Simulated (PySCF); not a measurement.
# GeH3SF (SMILES [F][GeH2][SH]), step by step, part 3 of 3

PySCF 2.14.0. The steps go on from the part before.

## Step 5: A single-point energy at HF-D4/STO-6G (density fitting with def2-universal-jkfit) (run 4)

Contents of geometry.xyz:

```xyz
6
FGeH3S
F     -1.827000     0.202700     0.284700
Ge    -0.256800     0.103100    -0.460100
S      1.293400     0.470100     1.056800
H     -0.176000    -1.316500    -1.029800
H     -0.189800     1.236800    -1.485200
H      1.198400    -0.760300     1.587300
```

Contents of run.py:

```python
from pyscf import gto, scf

mol = gto.M(
    atom='geometry.xyz',
    verbose=4,
    basis='sto-6g',
    max_memory=1860,
    cart=True,
)

mf = scf.RHF(mol)
mf = mf.density_fit(auxbasis='def2-universal-jkfit')
mf.disp = 'd4'
mf.kernel()

e_tot = mf.e_tot
print(f'total energy: {e_tot:.8f} hartree')
```

On the command line:

```bash
OMP_NUM_THREADS=1 python run.py
```

What it wrote:

```text
PySCF version 2.14.0

[INPUT] num. atoms = 6
[INPUT] num. electrons = 60
[INPUT] charge = 0
[INPUT] spin (= nelec alpha-beta = 2S) = 0
[INPUT] symmetry False subgroup None
[INPUT] Mole.unit = angstrom
[INPUT] Cartesian GTO integrals (6d 10f)
[INPUT] Symbol           X                Y                Z      unit          X                Y                Z       unit  Magmom
[INPUT]  1 F     -1.827000000000   0.202700000000   0.284700000000 AA   -3.452529629580   0.383047485449   0.538005027664 Bohr   0.0
[INPUT]  2 Ge    -0.256800000000   0.103100000000  -0.460100000000 AA   -0.485281668788   0.194830763443  -0.869462989912 Bohr   0.0
[INPUT]  3 S      1.293400000000   0.470100000000   1.056800000000 AA    2.444171769512   0.888360251158   1.997062568440 Bohr   0.0
[INPUT]  4 H     -0.176000000000  -1.316500000000  -1.029800000000 AA   -0.332591797923  -2.487824442990  -1.946039963077 Bohr   0.0
[INPUT]  5 H     -0.189800000000   1.236800000000  -1.485200000000 AA   -0.358670018442   2.337213270862  -2.806621240204 Bohr   0.0
[INPUT]  6 H      1.198400000000  -0.760300000000   1.587300000000 AA    2.264647787679  -1.436758772507   2.999562277522 Bohr   0.0

nuclear repulsion = 280.197462223529
number of shells = 19
number of NR pGTOs = 216
number of NR cGTOs = 36
basis = sto-6g
ecp = {}

******** <class 'pyscf.df.df_jk.DFRHF'> ********
method = DFRHF
initial guess = minao
damping factor = 0
level_shift factor = 0
DIIS = <class 'pyscf.scf.diis.CDIIS'>
diis_start_cycle = 1
diis_space = 8
diis_damp = 0
SCF conv_tol = 1e-09
SCF conv_tol_grad = None
SCF max_cycles = 50
direct_scf = False
Set gradient conv threshold to 3.16228e-05
Initial guess from minao.
******** <class 'pyscf.df.df.DF'> ********
auxbasis = def2-universal-jkfit
Calc dispersion correction with DFTD4.
Parameters: xc=hf, atm=True
init E= -2558.90574165003
  HOMO = -0.425460586176425  LUMO = -0.0495919133887144  gap/eV = 10.22791
cycle= 1 E= -2561.24515201304  delta_E= -2.34  |g|= 0.534  |ddm|=  288
  HOMO = -0.236136666738417  LUMO = 0.376751753088826  gap/eV = 16.67754
cycle= 2 E= -2561.33752858632  delta_E= -0.0924  |g|= 0.0702  |ddm|= 49.9
  HOMO = -0.274147490123446  LUMO = 0.36797580817583  gap/eV = 17.47306
cycle= 3 E= -2561.34059100558  delta_E= -0.00306  |g|= 0.022  |ddm|= 1.05
  HOMO = -0.27897087721828  LUMO = 0.365320285223112  gap/eV = 17.53206
cycle= 4 E= -2561.34100661815  delta_E= -0.000416  |g|= 0.00605  |ddm|= 0.233
  HOMO = -0.277758522084974  LUMO = 0.366946127253104  gap/eV = 17.54331
cycle= 5 E= -2561.34103901085  delta_E= -3.24e-05  |g|= 0.000972  |ddm|= 0.0361
  HOMO = -0.277798685321027  LUMO = 0.366973061965657  gap/eV = 17.54513
cycle= 6 E= -2561.3410397994  delta_E= -7.89e-07  |g|= 0.000136  |ddm|= 0.0365
  HOMO = -0.277834820248025  LUMO = 0.36695137019194  gap/eV = 17.54553
cycle= 7 E= -2561.34103981951  delta_E= -2.01e-08  |g|= 4.09e-05  |ddm|= 0.00259
  HOMO = -0.277825696919905  LUMO = 0.366951694436499  gap/eV = 17.54529
cycle= 8 E= -2561.34103982172  delta_E= -2.21e-09  |g|= 6.74e-06  |ddm|= 0.000459
  HOMO = -0.277827134855856  LUMO = 0.366952001829823  gap/eV = 17.54533
cycle= 9 E= -2561.34103982178  delta_E= -5.64e-11  |g|= 1.5e-06  |ddm|= 0.000178
  HOMO = -0.2778269631937  LUMO = 0.366952016169151  gap/eV = 17.54533
Extra cycle  E= -2561.34103982179  delta_E= -9.55e-12  |g|= 6.98e-07  |ddm|= 9.29e-06
converged SCF energy = -2561.34103982179
total energy: -2561.34103982 hartree
```

Run time: 0.95 s. Hardware: 1 thread of Intel Xeon Platinum 8488C (Sapphire Rapids), shared host; peak memory 0.13 GiB.

## Step 6: A single-point energy at CCSD(T)/6-311G (run 5)

Contents of start.xyz:

```xyz
6
FGeH3S
F     -1.218858     1.575289    -0.700819
Ge    -0.351580     0.154162    -0.474085
S      0.995628     0.521372     1.193434
H     -1.275682    -0.902971    -0.173104
H      0.376921    -0.134438    -1.677435
H      1.531064    -0.689215     1.164049
```

Contents of job.py:

```python
# [F][GeH2][SH]
from pyscf import gto, cc

mol = gto.M(
    atom='start.xyz',
    verbose=3,
    basis='6-311g',
    max_memory=1860,
)

myscf = mol.RHF()
myscf.kernel()

mycc = cc.CCSD(myscf)
mycc.kernel()
e_t = mycc.ccsd_t()
e_tot = mycc.e_tot + e_t
print('Final energy', e_tot)
```

On the command line:

```bash
OMP_NUM_THREADS=1 python job.py
```

What it wrote:

```text
converged SCF energy = -2574.04157143228
E(CCSD) = -2574.79916757596  E_corr = -0.7575961436847474
CCSD(T) correction = -0.0130322988231478
Final energy -2574.812199874783
```

Run time: 69 s. Hardware: 1 thread of Intel Xeon Platinum 8488C (Sapphire Rapids), shared host; peak memory 0.66 GiB.

## Step 7: The energy at CCSD(T)/6-311G (run 6)

Contents of mol.xyz:

```xyz
6
FGeH3S
F     -1.827000     0.202700     0.284700
Ge    -0.256800     0.103100    -0.460100
S      1.293400     0.470100     1.056800
H     -0.176000    -1.316500    -1.029800
H     -0.189800     1.236800    -1.485200
H      1.198400    -0.760300     1.587300
```

Contents of run.py:

```python
from pyscf import gto, scf, cc

mol = gto.M(
    atom='mol.xyz',
    basis='6-311g',
    verbose=3,
    max_memory=1860,
    spin=0,
)

hf = scf.RHF(mol)
hf.kernel()

mycc = cc.CCSD(hf)
mycc.kernel()
e_t = mycc.ccsd_t()
e_tot = mycc.e_tot + e_t
print('E(%s) = %.9f' % ('CCSD(T)', e_tot))
```

On the command line:

```bash
OMP_NUM_THREADS=1 python run.py
```

What it wrote:

```text
converged SCF energy = -2574.05427383035
E(CCSD) = -2574.816912662324  E_corr = -0.7626388319748361
CCSD(T) correction = -0.0136602248898317
E(CCSD(T)) = -2574.830572887
```

Run time: 72 s. Hardware: 1 thread of Intel Xeon Platinum 8488C (Sapphire Rapids), shared host; peak memory 0.64 GiB.

## Step 8: Summary of results

This closing draws on all 3 parts.

| quantity | value |
| --- | --- |
| run 1, HF-D4/STO-6G: total energy at the end | -2561.34947 Eh |
| run 1, HF-D4/STO-6G: dipole moment | 1.93 D |
| run 1, HF-D4/STO-6G: HOMO energy | -7.48 eV |
| run 1, HF-D4/STO-6G: LUMO energy | 10.42 eV |
| run 1, HF-D4/STO-6G: HOMO–LUMO gap | 17.90 eV |
| run 1, HF-D4/STO-6G: dispersion energy | -36.64 kJ/mol |
| run 2, HF-D4/STO-6G: lowest harmonic wavenumber | 73i cm⁻¹ (imaginary) |
| run 2, HF-D4/STO-6G: highest harmonic wavenumber | 3255 cm⁻¹ |
| run 4, HF-D4/STO-6G: total energy | -2561.34104 Eh |
| run 4, HF-D4/STO-6G: dipole moment | 1.43 D |
| run 4, HF-D4/STO-6G: HOMO energy | -7.56 eV |
| run 4, HF-D4/STO-6G: LUMO energy | 9.99 eV |
| run 4, HF-D4/STO-6G: HOMO–LUMO gap | 17.55 eV |
| run 4, HF-D4/STO-6G: dispersion energy | -35.45 kJ/mol |
| run 5, CCSD(T)/6-311G: total energy | -2574.81220 Eh |
| run 5, CCSD(T)/6-311G: dipole moment (Hartree–Fock density) | 3.95 D |
| run 5, CCSD(T)/6-311G: HOMO energy (Hartree–Fock orbitals) | -10.78 eV |
| run 5, CCSD(T)/6-311G: LUMO energy (Hartree–Fock orbitals) | 2.60 eV |
| run 5, CCSD(T)/6-311G: HOMO–LUMO gap (Hartree–Fock orbitals) | 13.38 eV |
| run 5, CCSD(T)/6-311G: correlation energy | -770.6 mEh |
| run 5, CCSD(T)/6-311G: (T) correction | -13.03 mEh |
| run 5, CCSD(T)/6-311G: T1 diagnostic | 0.008 |
| run 6, CCSD(T)/6-311G: total energy | -2574.83057 Eh |
| run 6, CCSD(T)/6-311G: dipole moment (Hartree–Fock density) | 2.92 D |
| run 6, CCSD(T)/6-311G: HOMO energy (Hartree–Fock orbitals) | -11.07 eV |
| run 6, CCSD(T)/6-311G: HOMO–LUMO gap (Hartree–Fock orbitals) | 13.67 eV |
| run 3, HF-D4/STO-6G | no result (crashed) |

In words: Mulliken charges (run 1, HF-D4/STO-6G) run from -0.33 on F1 to +0.74 on Ge2. 1 mode is imaginary (lowest 73i cm⁻¹): a first-order saddle point. Mulliken charges (run 4, HF-D4/STO-6G) run from -0.32 on F1 to +0.69 on Ge2; they depend strongly on the basis. The triples (run 5, CCSD(T)/6-311G) make up 1.7 % of the correlation energy. The triples (run 6, CCSD(T)/6-311G) make up 1.8 % of the correlation energy. 1 of the 6 runs did not end normally.
